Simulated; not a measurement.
A first try at a single point from an input written key by key of CH₅BGeO, SMILES O=C[BH][GeH3], using the program, Python API.

Contents of `input.yaml`:
```yaml
crystal:
  periodic: [false, false, false]
  atoms:
    - { symbol: O, position_ang: [-1.208, 2.3701, 0.7358] }
    - { symbol: C, position_ang: [-0.94, 1.4259, 0.0812] }
    - { symbol: B, position_ang: [0.0502, 0.4074, 0.6623] }
    - { symbol: Ge, position_ang: [0.6871, -1.2157, -0.3897] }
    - { symbol: H, position_ang: [-1.3588, 1.2564, -0.9198] }
    - { symbol: H, position_ang: [0.5472, 0.5986, 1.7469] }
    - { symbol: H, position_ang: [1.6554, -2.0636, 0.434] }
    - { symbol: H, position_ang: [-0.6092, -2.0612, -0.6879] }
    - { symbol: H, position_ang: [1.2646, -0.7642, -1.6799] }
basis:
  gaussian: { orbitals: def2-SVP }
hamiltonian:
  xc: { name: BHLYP }
scf:
  xc: pbe0
```

Run as a notebook:

In [1]:
```python
import dft as az
```

In [2]:
```python
session = az.Session.from_deck("input.yaml")
rep = session.plan(threads=1).execute().report

print(f"E = {rep['free_energy_ev']:.6f} eV = {rep['free_energy_ev'] / 27.211386246:.7f} Ha")
print("converged:", rep["converged"], " doubts:", rep["published_state_doubts"] or "none")
symbols = ["O", "C", "B", "Ge", "H", "H", "H", "H", "H"]
field = rep["mean_field"]
print("<S^2> =", round(abs(field["state"]["spin_squared"]), 4), " all-electron relativity setting:", field["relativity"])
print("passes:", field["passes"])
if "symmetry" in field:
    print("occupied orbitals by irrep:", field["symmetry"]["occupied"])
```
```text
Traceback (most recent call last):
  File "<cell 2>", line 1, in <module>
    session = az.Session.from_deck("input.yaml")
dft.RefusalError: YAML parse error: error: line 18 column 3: unknown field `xc`, expected one of max_iter, algorithm, n_extra_bands, self_checks, convergence, lower_state_search, omitted_lower_state_checks, lower_solution_reach, mixing, occupations, eigensolver, initial_density, exx
  --> <input>:18:3
   |
16 |   xc: { name: BHLYP }
17 | scf:
18 |   xc: pbe0
   |   ^ unknown field `xc`, expected one of max_iter, algorithm, n_extra_bands, self_checks, convergence, lower_state_search, omitted_lower_state_checks, lower_solution_reach, mixing, occupations, eigensolver, initial_density, exx
```

Why does it end like this?

The fault: key in wrong section. The correction:

```diff
--- input.yaml
+++ input.yaml
@@ -17,2 +16,0 @@
-scf:
-  xc: pbe0
```

The cells in order, each with its output:

(earlier cells as before)

```python
session = az.Session.from_deck("input.yaml")
rep = session.plan(threads=1).execute().report

print(f"E = {rep['free_energy_ev']:.6f} eV = {rep['free_energy_ev'] / 27.211386246:.7f} Ha")
print("converged:", rep["converged"], " doubts:", rep["published_state_doubts"] or "none")
symbols = ["O", "C", "B", "Ge", "H", "H", "H", "H", "H"]
field = rep["mean_field"]
print("<S^2> =", round(abs(field["state"]["spin_squared"]), 4), " all-electron relativity setting:", field["relativity"])
print("passes:", field["passes"])
if "symmetry" in field:
    print("occupied orbitals by irrep:", field["symmetry"]["occupied"])
```

    E = -60345.203803 eV = -2217.6453363 Ha
    converged: True  doubts: none
    <S^2> = 0.0  all-electron relativity setting: none
    passes: {'evaluations': 15, 'products': 15}
    occupied orbitals by irrep: [{'A': 28}, {'A': 28}]

Caveats:
- Total energies depend on the basis set; only differences at equal settings carry meaning.
- The geometry is a force-field or estimated start, not a minimum of this method, and the basis set is short of its limit.
- Hardware and time: 1.3 s on 1 thread of AMD EPYC 9R45 96-Core Processor (Zen 5), with other jobs on the host, peak memory 0.24 GiB.

(Lines on the test bed's own set-up are left out of the output.)
